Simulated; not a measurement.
**P3Ir: what a guessed cell relaxes into**

Where does this trial cell of P3Ir go when cell and atoms are let free?

Program: an electronic-structure code. Level of theory: DFT PBE, scalar-relativistic, plane waves, PAW. These are calculated values, not measurements.

1 further run of the same task is left out (it didn't finish).

## (1) The system as given

The structure is cubic, space group Im-3m (No. 229). Conventional cell: a = 5.295 Å, b = 5.295 Å, c = 5.295 Å, α = 90.00°, β = 90.00°, γ = 90.00°. P (site symmetry 4/mmm) has 4 P at 2.65 Å and 2 Ir at 2.65 Å as nearest neighbours. Ir (site symmetry m-3m) is surrounded by 6 P at 2.65 Å.

As a file:

```cif
data_structure
_symmetry_space_group_name_H-M 'P 1'
_symmetry_Int_Tables_number 1
_cell_length_a 4.5856
_cell_length_b 4.5856
_cell_length_c 4.5856
_cell_angle_alpha 109.471
_cell_angle_beta 109.471
_cell_angle_gamma 109.471
_cell_volume 74.23
loop_
_atom_site_label
_atom_site_type_symbol
_atom_site_fract_x
_atom_site_fract_y
_atom_site_fract_z
_atom_site_occupancy
P1 P 0.00000 0.50000 0.50000 1
P2 P 0.50000 0.00000 0.50000 1
P3 P 0.50000 0.50000 0.00000 1
Ir1 Ir 0.00000 0.00000 0.00000 1
```

Recipe of the guess: random cell by space group and Wyckoff sites (Im-3m, No. 229). The dimensions are guesses.

## (2) A first look at the guess

Contents of input.yaml:

```yaml
crystal:
  lattice:
    - [-2.64747048, 2.64747048, 2.64747048]
    - [2.64747048, -2.64747048, 2.64747048]
    - [2.64747048, 2.64747048, -2.64747048]
  atoms:
    - { symbol: P, position: [0.0, 0.5, 0.5] }
    - { symbol: P, position: [0.5, 0.0, 0.5] }
    - { symbol: P, position: [0.5, 0.5, 0.0] }
    - { symbol: Ir, position: [0.0, 0.0, 0.0] }
basis:
  ecutwfc: 420
kpoints:
  mp_grid: { grid: [4, 4, 4] }
hamiltonian:
  xc: pbe
scf:
  occupations: { method: gaussian, width: 0.1 }
  lower_state_search: "off"
output:
  forces: true
  stress: true
  eigenvalues: true
```

On the command line:

```
> dft run input.yaml --threads 1 --pin off --max-ram 2048MiB --backend cpu --events-out ev --progress --plain --runs-dir out
```

Standard output (excerpt; [...] marks lines left out):

```text
[...]
SCF converged after 6 iterations
Free energy (F): -14201.051831 eV
[...]
E sigma→0 (E₀):  -14201.037324 eV
Entropy (-TS):   -0.029013 eV (-7.253 meV/atom)
Fermi energy:    9.560708 eV
[...]
--- Forces (eV/Å), atoms counted from 1 ---
  atom   1  P      0.00000000    -0.00000000     0.00000000
  atom   2  P      0.00000000     0.00000000     0.00000000
  atom   3  P      0.00000000     0.00000000     0.00000000
  atom   4  Ir    -0.00000000     0.00000000     0.00000000
[...]
--- Stress (GPa, compression-positive) ---
      -23.520509      -0.000000       0.000000
        0.000000     -23.520509      -0.000000
        0.000000      -0.000000     -23.520509
  P = ⅓ Tr σ = -23.5205 GPa (-235.205 kbar)
--- Band table (eV; the first three rows and the last of 8) ---
  k-point 0: bands = ["-81.4966", "-38.3747", "-38.3747", "-38.3747", "-3.4460", "1.8973", "1.8973", "5.9068", "5.9068", "5.9068", "7.7441", "7.7441", "7.7441", "8.3944", "8.3944", "8.3944", "9.1547", "9.1547", "11.0612", "15.3023"]
[...]
```

Wall time 2.5 s (1 thread of Arm Neoverse V1, shared host); peak memory 0.29 GiB.

Read-out: pressure -23.5 GPa, largest force 0.00 eV/Å, gap on this mesh none (metal). A cheap, loose relaxation comes first.

## (3) Rough relaxation on the coarse mesh

input.yaml: that of step 2 with these lines changed.

```diff
@@ -23 +23,6 @@
   eigenvalues: true
+relax:
+  adjacent_minimum: "off"
+  f_tol: 0.04
+  max_steps: 70
+  cell: { stress_tol: 0.4 }
```

On the command line:

```
> dft run input.yaml --threads 1 --pin off --max-ram 2048MiB --backend cpu --events-out ev --progress --plain --runs-dir out
```

Standard output:

```text
Warning: RAYON_NUM_THREADS=1 ignored (pool sized by the plan → 1); use --threads N
Engine: dft, aarch64-unknown-linux-gnu
Pseudopotentials: kind: paw
Pseudopotential: P, paw, valence charge 5, recommended cutoff 420 eV (normal), P.paw
Pseudopotential: Ir, paw, valence charge 17, recommended cutoff 420 eV (normal), Ir.paw
Functional definition: PBE
  parameter kappa = 0.804
  parameter beta = 0.06672455060314922
  exchange = pbe_x(kappa = kappa, mu = beta*pi^2/3)
  correlation = pbe_c(beta = beta)
Crystal: 4 atoms, lattice volume = 74.226 Å³
Basis set: ecut = 420 eV, 1481 PW (Γ), exchange–correlation on 64×64×64 points (8 copies of the dense FFT grid, shifted against one another)
Bands: 20, of which v1, the nominal top of the filled ones, is band 16 counted from 1 (15 counted from 0)
Symmetry: 48 space group operations
Space group: Im-3m (ITA 229), of the structure as read, at distance tolerance 4.2e-5 Å
k-points: 8 of 64
Non-local potential: P, projectors of the file, l = 0: 2, l = 1: 2, l = 2: 2
Non-local potential: Ir, projectors of the file, l = 0: 3, l = 1: 2, l = 2: 2, l = 3: 1
PAW form: soft (Blöchl's): semilocal exchange-correlation on the pseudo side does not see the compensation charge
PAW one-centre angular grid: P, 110 points (default); XC on 64 Gauss nodes
PAW one-centre angular grid: Ir, 590 points (default); XC on 64 Gauss nodes
Initial density: superposition of atomic densities (neutral atoms: chi_scale 0, normalization atom), corrected by the library's trained network
Initial wavefunctions: pseudopotential atomic-orbital guess
Functional: x = pbe(κ = 0.804, μ = 0.2195149727645171), c = pbe(β = 0.06672455060314922)
SCF iter   1: F=—  HF=-14201.053245 eV  |F-HF|=—  |Δ(HF+E_count)|=         —  Δρ=6.30e-3  dr2=1.86e-2  ethr=1.77e-3  ⟨swp⟩=6.1  Hψ=797  notcnv=0
preconditioner: auto → Kerker (q_TF=auto, 2.371 Å⁻¹)  [metal: Δε(μ)=0.066 eV  Ē_g=6.561 eV  σ=0.100 eV  W_gap=0.35  n_scr=12 (ndim 8)  ℏωp=21.1 eV  f_vac=0.000  D(μ)=5.83/eV (n_scr^D=78)]
SCF iter   2: F=—  HF=-14201.051979 eV  |F-HF|=—  |Δ(HF+E_count)|=   1.27e-3  Δρ=3.38e-3  dr2=4.31e-3  ethr=5.80e-5  ⟨swp⟩=2.0  Hψ=261  notcnv=0
SCF iter   3: F=—  HF=-14201.051807 eV  |F-HF|=—  |Δ(HF+E_count)|=   1.72e-4  Δρ=2.61e-4  dr2=2.95e-5  ethr=1.35e-5  ⟨swp⟩=2.1  Hψ=223  notcnv=0
SCF iter   4: F=—  HF=-14201.051828 eV  |F-HF|=—  |Δ(HF+E_count)|=   2.12e-5  Δρ=6.30e-5  dr2=3.29e-6  ethr=9.20e-8  ⟨swp⟩=2.4  Hψ=281  notcnv=0
SCF iter   5: F=—  HF=-14201.051831 eV  |F-HF|=—  |Δ(HF+E_count)|=   2.83e-6  Δρ=1.58e-5  dr2=2.12e-7  ethr=1.03e-8  ⟨swp⟩=2.2  Hψ=263  notcnv=0
SCF iter   6: F=-14201.051831 eV  HF=-14201.051831 eV  |F-HF|=3.13e-9  |Δ(HF+E_count)|=   1.83e-7  Δρ=3.55e-6  dr2=1.09e-8  ethr=3.13e-10  ⟨swp⟩=8.2  Hψ=818  notcnv=0
SCF 1 converged in 6 iterations: F = -14201.051831 eV  dr2 = 1.09e-8
relax step   1: F+E_penalty+E_count = -14201.05183087 eV  Δ(F+E_penalty+E_count) = +0.000e0 eV  max|allowed force component| = 1.861e-29 eV/Å  Δτ_max = 0.0000 Å  P = -23.521 GPa  Ω = 74.226 Å³  (6 SCF iters, dr2 threshold 1.00e-7 eV, accepted)
Crystal: 4 atoms, lattice volume = 63.891 Å³
Basis set: ecut = 420 eV, 1253 PW (Γ), exchange–correlation on 64×64×64 points (8 copies of the dense FFT grid, shifted against one another)
Initial density: handed on by an earlier stage of this run
Initial wavefunctions: those handed on with the density
iter 1 solved again at ethr=5.81e-5 eV; its pass at ethr=3.10e-3 eV (dr2=1.86e-2 eV) is discarded
SCF iter   1: F=—  HF=-14202.313656 eV  |F-HF|=—  |Δ(HF+E_count)|=         —  Δρ=6.28e-3  dr2=1.87e-2  ethr=5.81e-5  ⟨swp⟩=1.4  Hψ=1104  notcnv=0
preconditioner: auto → none  [insulator: Δε(μ)=0.192 eV  Ē_g=7.520 eV  σ=0.100 eV  W_gap=0.83  n_scr=12 (ndim 8)  ℏωp=22.8 eV  f_vac=0.000  D(μ)=2.55/eV (n_scr^D=18)  ε∞_Penn≈10.2]
SCF iter   2: F=—  HF=-14202.312888 eV  |F-HF|=—  |Δ(HF+E_count)|=   7.68e-4  Δρ=2.78e-3  dr2=3.04e-3  ethr=5.81e-5  ⟨swp⟩=1.0  Hψ=160  notcnv=0
SCF iter   3: F=—  HF=-14202.313405 eV  |F-HF|=—  |Δ(HF+E_count)|=   5.17e-4  Δρ=3.77e-4  dr2=4.98e-5  ethr=9.50e-6  ⟨swp⟩=2.0  Hψ=259  notcnv=0
SCF iter   4: F=—  HF=-14202.313424 eV  |F-HF|=—  |Δ(HF+E_count)|=   1.91e-5  Δρ=3.18e-5  dr2=3.46e-7  ethr=1.56e-7  ⟨swp⟩=2.4  Hψ=222  notcnv=0
iter 5 did not close the SCF: its close was put off for the readings that it lacked (scf_convergence_deferred on its scf_iter line)
SCF iter   5: F=-14202.313425 eV  HF=-14202.313425 eV  |F-HF|=7.65e-9  |Δ(HF+E_count)|=   3.63e-7  Δρ=5.14e-6  dr2=7.54e-9  ethr=1.08e-9  ⟨swp⟩=2.1  Hψ=266  notcnv=0
SCF iter   6: F=-14202.313425 eV  HF=-14202.313425 eV  |F-HF|=1.46e-10  |Δ(HF+E_count)|=   1.03e-8  Δρ=6.78e-7  dr2=2.65e-10  ethr=2.36e-11  ⟨swp⟩=3.5  Hψ=670  notcnv=0
SCF 2 converged in 6 iterations: F = -14202.313425 eV  dr2 = 2.65e-10
relax step   2: F+E_penalty+E_count = -14202.31342483 eV  Δ(F+E_penalty+E_count) = -1.262e0 eV  max|allowed force component| = 4.358e-30 eV/Å  Δτ_max = 0.0000 Å  P = -13.634 GPa  Ω = 63.891 Å³  energy of the carried Pulay correction = +1.914e-3 eV  (6 SCF iters, dr2 threshold 4.00e-7 eV, accepted)
Crystal: 4 atoms, lattice volume = 54.399 Å³
Basis set: ecut = 420 eV, 1055 PW (Γ), exchange–correlation on 64×64×64 points (8 copies of the dense FFT grid, shifted against one another)
iter 1 solved again at ethr=7.39e-5 eV; its pass at ethr=3.10e-3 eV (dr2=2.37e-2 eV) is discarded
SCF iter   1: F=—  HF=-14202.484337 eV  |F-HF|=—  |Δ(HF+E_count)|=         —  Δρ=7.46e-3  dr2=2.41e-2  ethr=7.39e-5  ⟨swp⟩=1.1  Hψ=1046  notcnv=0
preconditioner: auto → none  [insulator: Δε(μ)=0.285 eV  Ē_g=8.641 eV  σ=0.100 eV  W_gap=0.92  n_scr=12 (ndim 8)  ℏωp=24.7 eV  f_vac=0.000  D(μ)=0.98/eV (n_scr^D=0)  ε∞_Penn≈9.1]
SCF iter   2: F=—  HF=-14202.481601 eV  |F-HF|=—  |Δ(HF+E_count)|=   2.74e-3  Δρ=3.34e-3  dr2=3.83e-3  ethr=7.39e-5  ⟨swp⟩=1.0  Hψ=160  notcnv=0
SCF iter   3: F=—  HF=-14202.481803 eV  |F-HF|=—  |Δ(HF+E_count)|=   2.02e-4  Δρ=5.08e-4  dr2=9.17e-5  ethr=1.20e-5  ⟨swp⟩=2.0  Hψ=253  notcnv=0
SCF iter   4: F=—  HF=-14202.481825 eV  |F-HF|=—  |Δ(HF+E_count)|=   2.16e-5  Δρ=7.13e-5  dr2=1.54e-6  ethr=2.87e-7  ⟨swp⟩=2.4  Hψ=243  notcnv=0
iter 5 did not close the SCF: its close was put off for the readings that it lacked (scf_convergence_deferred on its scf_iter line)
SCF iter   5: F=-14202.481825 eV  HF=-14202.481825 eV  |F-HF|=7.12e-9  |Δ(HF+E_count)|=   4.80e-7  Δρ=1.09e-5  dr2=3.70e-8  ethr=4.80e-9  ⟨swp⟩=2.4  Hψ=248  notcnv=0
SCF iter   6: F=-14202.481825 eV  HF=-14202.481825 eV  |F-HF|=4.20e-10  |Δ(HF+E_count)|=   9.04e-9  Δρ=1.33e-6  dr2=3.62e-10  ethr=1.16e-10  ⟨swp⟩=2.2  Hψ=552  notcnv=0
SCF 3 converged in 6 iterations: F = -14202.481825 eV  dr2 = 3.62e-10
relax step   3: F+E_penalty+E_count = -14202.48182530 eV  Δ(F+E_penalty+E_count) = -1.684e-1 eV  max|allowed force component| = 2.789e-30 eV/Å  Δτ_max = 0.0000 Å  P = +12.049 GPa  Ω = 54.399 Å³  energy of the carried Pulay correction = +3.944e-3 eV  (6 SCF iters, dr2 threshold 4.00e-7 eV, accepted)
Crystal: 4 atoms, lattice volume = 58.474 Å³
Basis set: ecut = 420 eV, 1157 PW (Γ), exchange–correlation on 64×64×64 points (8 copies of the dense FFT grid, shifted against one another)
iter 1 solved again at ethr=2.11e-5 eV; its pass at ethr=3.10e-3 eV (dr2=6.76e-3 eV) is discarded
SCF iter   1: F=—  HF=-14202.597135 eV  |F-HF|=—  |Δ(HF+E_count)|=         —  Δρ=3.61e-3  dr2=7.03e-3  ethr=2.11e-5  ⟨swp⟩=1.6  Hψ=959  notcnv=0
preconditioner: auto → none  [insulator: Δε(μ)=0.263 eV  Ē_g=8.136 eV  σ=0.100 eV  W_gap=0.93  n_scr=12 (ndim 8)  ℏωp=23.8 eV  f_vac=0.000  D(μ)=1.37/eV (n_scr^D=12)  ε∞_Penn≈9.5]
SCF iter   2: F=—  HF=-14202.596656 eV  |F-HF|=—  |Δ(HF+E_count)|=   4.78e-4  Δρ=1.66e-3  dr2=1.16e-3  ethr=2.11e-5  ⟨swp⟩=1.0  Hψ=160  notcnv=0
SCF iter   3: F=—  HF=-14202.596762 eV  |F-HF|=—  |Δ(HF+E_count)|=   1.05e-4  Δρ=2.06e-4  dr2=1.69e-5  ethr=3.63e-6  ⟨swp⟩=2.0  Hψ=254  notcnv=0
SCF iter   4: F=—  HF=-14202.596771 eV  |F-HF|=—  |Δ(HF+E_count)|=   9.17e-6  Δρ=3.06e-5  dr2=3.49e-7  ethr=5.29e-8  ⟨swp⟩=2.0  Hψ=227  notcnv=0
iter 5 did not close the SCF: its close was put off for the readings that it lacked (scf_convergence_deferred on its scf_iter line)
SCF iter   5: F=-14202.596771 eV  HF=-14202.596771 eV  |F-HF|=1.68e-9  |Δ(HF+E_count)|=   1.22e-7  Δρ=5.74e-6  dr2=8.99e-9  ethr=1.09e-9  ⟨swp⟩=2.5  Hψ=287  notcnv=0
SCF iter   6: F=-14202.596771 eV  HF=-14202.596771 eV  |F-HF|=8.00e-11  |Δ(HF+E_count)|=   5.15e-9  Δρ=6.39e-7  dr2=1.12e-10  ethr=2.81e-11  ⟨swp⟩=1.8  Hψ=506  notcnv=0
SCF 4 converged in 6 iterations: F = -14202.596771 eV  dr2 = 1.12e-10
relax step   4: F+E_penalty+E_count = -14202.59677101 eV  Δ(F+E_penalty+E_count) = -1.149e-1 eV  max|allowed force component| = 1.889e-30 eV/Å  Δτ_max = 0.0000 Å  P = -1.994 GPa  Ω = 58.474 Å³  energy of the carried Pulay correction = +3.037e-3 eV  (6 SCF iters, dr2 threshold 4.00e-7 eV, accepted)
Crystal: 4 atoms, lattice volume = 57.792 Å³
iter 1 solved again at ethr=4.97e-7 eV; its pass at ethr=3.10e-3 eV (dr2=1.59e-4 eV) is discarded
SCF iter   1: F=—  HF=-14202.601267 eV  |F-HF|=—  |Δ(HF+E_count)|=         —  Δρ=5.60e-4  dr2=1.57e-4  ethr=4.97e-7  ⟨swp⟩=2.5  Hψ=929  notcnv=0
preconditioner: auto → none  [insulator: Δε(μ)=0.264 eV  Ē_g=8.213 eV  σ=0.100 eV  W_gap=0.92  n_scr=12 (ndim 8)  ℏωp=23.9 eV  f_vac=0.000  D(μ)=1.26/eV (n_scr^D=12)  ε∞_Penn≈9.5]
SCF iter   2: F=—  HF=-14202.601256 eV  |F-HF|=—  |Δ(HF+E_count)|=   1.13e-5  Δρ=2.54e-4  dr2=2.54e-5  ethr=4.90e-7  ⟨swp⟩=1.0  Hψ=160  notcnv=0
SCF iter   3: F=—  HF=-14202.601258 eV  |F-HF|=—  |Δ(HF+E_count)|=   2.24e-6  Δρ=3.46e-5  dr2=4.86e-7  ethr=7.95e-8  ⟨swp⟩=2.0  Hψ=254  notcnv=0
iter 4 did not close the SCF: its close was put off for the readings that it lacked (scf_convergence_deferred on its scf_iter line)
SCF iter   4: F=-14202.601258 eV  HF=-14202.601258 eV  |F-HF|=5.88e-10  |Δ(HF+E_count)|=   9.83e-8  Δρ=4.75e-6  dr2=7.72e-9  ethr=1.52e-9  ⟨swp⟩=2.5  Hψ=261  notcnv=0
iter 5 did not close the SCF: its close was put off for the readings that it lacked (scf_convergence_deferred on its scf_iter line)
SCF iter   5: F=-14202.601258 eV  HF=-14202.601258 eV  |F-HF|=5.46e-11  |Δ(HF+E_count)|=   3.15e-9  Δρ=8.14e-7  dr2=1.62e-10  ethr=2.41e-11  ⟨swp⟩=2.6  Hψ=300  notcnv=0
SCF iter   6: F=-14202.601258 eV  HF=-14202.601258 eV  |F-HF|=1.82e-12  |Δ(HF+E_count)|=  1.09e-10  Δρ=7.82e-8  dr2=1.75e-12  ethr=1.00e-12  ⟨swp⟩=1.2  Hψ=467  notcnv=0
SCF 5 converged in 6 iterations: F = -14202.601258 eV  dr2 = 1.75e-12
relax step   5: F+E_penalty+E_count = -14202.60125849 eV  Δ(F+E_penalty+E_count) = -4.487e-3 eV  max|allowed force component| = 4.394e-30 eV/Å  Δτ_max = 0.0000 Å  P = -0.023 GPa  Ω = 57.792 Å³  energy of the carried Pulay correction = +3.185e-3 eV  (6 SCF iters, dr2 threshold 4.00e-7 eV, accepted)
Basis set: ecut = 420 eV, 1157 PW (Γ), exchange–correlation on 60×60×60 points (8 copies of the dense FFT grid, shifted against one another)
Initial wavefunctions: pseudopotential atomic-orbital guess (no wavefunctions were taken with the density)
iter 1 solved again at ethr=6.69e-8 eV; its pass at ethr=3.10e-3 eV (dr2=2.14e-5 eV) is discarded
SCF iter   1: F=—  HF=-14202.598187 eV  |F-HF|=—  |Δ(HF+E_count)|=         —  Δρ=4.44e-4  dr2=1.61e-5  ethr=6.69e-8  ⟨swp⟩=3.4  Hψ=1218  notcnv=0
preconditioner: auto → none  [insulator: Δε(μ)=0.264 eV  Ē_g=8.214 eV  σ=0.100 eV  W_gap=0.92  n_scr=12 (ndim 8)  ℏωp=23.9 eV  f_vac=0.000  D(μ)=1.26/eV (n_scr^D=12)  ε∞_Penn≈9.5]
SCF iter   2: F=—  HF=-14202.598187 eV  |F-HF|=—  |Δ(HF+E_count)|=   4.87e-7  Δρ=2.11e-4  dr2=3.27e-6  ethr=5.04e-8  ⟨swp⟩=2.2  Hψ=198  notcnv=0
SCF iter   3: F=—  HF=-14202.598195 eV  |F-HF|=—  |Δ(HF+E_count)|=   8.82e-6  Δρ=2.02e-5  dr2=1.24e-7  ethr=1.02e-8  ⟨swp⟩=2.1  Hψ=278  notcnv=0
SCF iter   4: F=—  HF=-14202.598195 eV  |F-HF|=—  |Δ(HF+E_count)|=   3.35e-8  Δρ=5.23e-6  dr2=6.31e-9  ethr=3.88e-10  ⟨swp⟩=2.4  Hψ=243  notcnv=0
iter 5 did not close the SCF: its close was put off for the readings that it lacked (scf_convergence_deferred on its scf_iter line)
SCF iter   5: F=-14202.598195 eV  HF=-14202.598195 eV  |F-HF|=7.28e-12  |Δ(HF+E_count)|=   3.96e-9  Δρ=2.32e-7  dr2=1.47e-11  ethr=1.97e-11  ⟨swp⟩=2.2  Hψ=220  notcnv=0
SCF iter   6: F=-14202.598195 eV  HF=-14202.598195 eV  |F-HF|=5.46e-12  |Δ(HF+E_count)|=  1.09e-11  Δρ=2.87e-8  dr2=2.80e-13  ethr=1.00e-12  ⟨swp⟩=2.6  Hψ=546  notcnv=0
SCF 6 converged in 6 iterations: F = -14202.598195 eV  dr2 = 2.80e-13
relax step   6: F+E_penalty+E_count = -14202.59819536 eV  Δ(F+E_penalty+E_count) = +3.063e-3 eV  max|allowed force component| = 4.200e-30 eV/Å  Δτ_max = 0.0000 Å  P = -0.022 GPa  Ω = 57.792 Å³  stress off target by 2.18e-2 GPa  SCF on the basis re-selected at this cell (its energy is not comparable with the rows above)  (6 SCF iters)
basis re-selected at this cell: Δ(F+E_penalty+E_count) = +3.063e-3 eV, ΔP = +0.001 GPa vs the last step (what re-selecting the basis moved, of the pressure what is left beyond the Pulay correction that the steps carried, after the strain that the cell walked since its last selection, with what the two solves' SCF thresholds leave and, on support functions, any second-order correction that the steps lacked; it is no measure of the basis error at this ecutwfc). The dense FFT grid was sized anew with the basis: this SCF ran on 30×30×30 points, the steps before it on 32×32×32, so part of this shift can come from that change (see relax.cell in the input reference). This SCF's stress stands 2.18e-2 GPa from its target on what of the cell is left free (relax.cell.stress_tol is 4.00e-1 GPa) and its largest allowed force component is 4.20e-30 eV/Å (relax.f_tol is 4.00e-2 eV/Å): within both
SCF converged after 6 iterations
Free energy (F): -14202.598195 eV
Harris-Foulkes:  -14202.598195 eV  (|F-HF|=5.46e-12)
Internal energy: -14202.591879 eV  (E = F + TS)
E sigma→0 (E₀):  -14202.595037 eV
Entropy (-TS):   -0.006316 eV (-1.579 meV/atom)
Fermi energy:    13.911419 eV
--- Per-component energies (eV) ---
  E_band       = -150.877355
  E_kinetic    = 840.972442
  E_local      = -1996.329828  (includes V_loc(G=0)·N_el)
  E_nonlocal   = 172.713094
  E_hartree    = 786.571306
  E_xc         = -455.171653
  E_vxc        = -486.332868  (∫ρ·V_xc dr)
  E_paw        = -10931.567773  (= ΣΔE_a)
  E_vpaw       = -255.042859  (= ΣTr[D̂ρ^β])
  E_aug_tail   = 0.000073  (compensation charges beyond the density's cutoff)
  E_ewald      = -2619.779540
  E_smearing   = -0.006316  (= −TS)
  E_closure    = 0.000000  (closes the sum)
  Σ components = -14202.598195   (vs F -14202.598195, Δ=0.00e0)
--- Forces (eV/Å), atoms counted from 1 ---
  atom   1  P      0.00000000    -0.00000000     0.00000000
  atom   2  P      0.00000000     0.00000000     0.00000000
  atom   3  P      0.00000000    -0.00000000     0.00000000
  atom   4  Ir    -0.00000000     0.00000000    -0.00000000
  max |Σ_I F_I| component: 5.73e-31 eV/Å
--- Stress (GPa, compression-positive) ---
       -0.021751       0.000000       0.000000
        0.000000      -0.021751      -0.000000
        0.000000       0.000000      -0.021751
  P = ⅓ Tr σ = -0.0218 GPa (-0.218 kbar)
--- Band table (eV; the first three rows and the last of 8) ---
  k-point 0: bands = ["-77.5870", "-34.5333", "-34.5333", "-34.5333", "-1.2849", "5.9283", "5.9283", "9.0576", "9.0576", "9.0576", "10.7320", "10.7320", "10.7320", "12.2982", "12.2982", "12.2982", "13.4609", "13.4609", "16.0880", "20.1749"]
  k-point 1: bands = ["-77.5869", "-34.5349", "-34.5338", "-34.5335", "-0.5640", "4.1101", "5.6657", "7.9895", "8.9028", "9.9280", "10.4531", "10.6028", "10.8107", "12.3048", "12.3637", "12.7235", "14.0682", "16.4635", "18.3371", "18.6844"]
  k-point 2: bands = ["-77.5869", "-34.5366", "-34.5343", "-34.5337", "1.0996", "1.8116", "5.5597", "7.4212", "7.8141", "8.8527", "10.9854", "11.1836", "12.1392", "13.5306", "13.5543", "13.6827", "13.7662", "14.2731", "18.1805", "20.6683"]
  k-point 7: bands = ["-77.5869", "-34.5354", "-34.5354", "-34.5354", "1.7498", "1.7498", "6.5045", "6.8136", "6.8136", "6.8136", "11.8866", "11.8866", "11.8866", "13.0901", "13.0901", "14.1703", "14.1703", "14.1703", "19.1892", "22.0857"]
--- Relaxed structure (5 steps of the walk, 5 accepted, 1 SCFs on fresh bases) ---
  F+E_penalty+E_count = -14202.59819536 eV   max|allowed force component| = 4.200e-30 eV/Å   (the final SCF, on the basis selected at the relaxed cell)
  cell:  # Å, volume = 57.7924 Å³
    - [-2.4355869020427505, 2.4355869020427505, 2.4355869020427505]
    - [2.4355869020427505, -2.4355869020427505, 2.4355869020427505]
    - [2.4355869020427505, 2.4355869020427505, -2.4355869020427505]
  atoms:
    - { symbol: P, position: [-1.1805244904230333e-33, 0.5, 0.5] }
    - { symbol: P, position: [0.5, 1.2170408071889716e-33, 0.5] }
    - { symbol: P, position: [0.5, 0.5, 2.8535119950085456e-34] }
    - { symbol: Ir, position: [1.3942991072528184e-33, -1.5973818033091814e-33, -1.5549466130884427e-33] }
```

It took 7.5 s on 1 thread of Arm Neoverse V1, shared host; peak memory 0.31 GiB.

Relaxation path:

```csv
step,energy from step 1 (eV/cell),largest force component (eV/Å),pressure (GPa),volume (Å³)
1,0.0000,0.0000,-23.52,74.23
2,-1.2616,0.0000,-13.63,63.89
3,-1.4300,0.0000,12.05,54.40
4,-1.5449,0.0000,-1.99,58.47
5,-1.5494,0.0000,-0.02,57.79
6,-1.5464,0.0000,-0.02,57.79
```

Step 1 is the start. Step 6 repeats the geometry before it on a plane-wave basis chosen anew for that cell, so its energy need not be comparable with the rows above.

Lengths and angles in the start's conventional setting:

|  | before | after | change |
| --- | --- | --- | --- |
| a (Å) | 5.295 | 4.871 | -8.0 % |
| b (Å) | 5.295 | 4.871 | -8.0 % |
| c (Å) | 5.295 | 4.871 | -8.0 % |
| volume (Å³/atom) | 18.56 | 14.45 | -22.1 % |
| shortest distance (Å) | 2.647 | 2.436 | -8.0 % |
| space group (0.01 Å) | Im-3m | Im-3m | same |

Forces and stress were held to the start's 48 operations: a distortion of lower symmetry was not tested.

(Continued in part 2 of 2.)
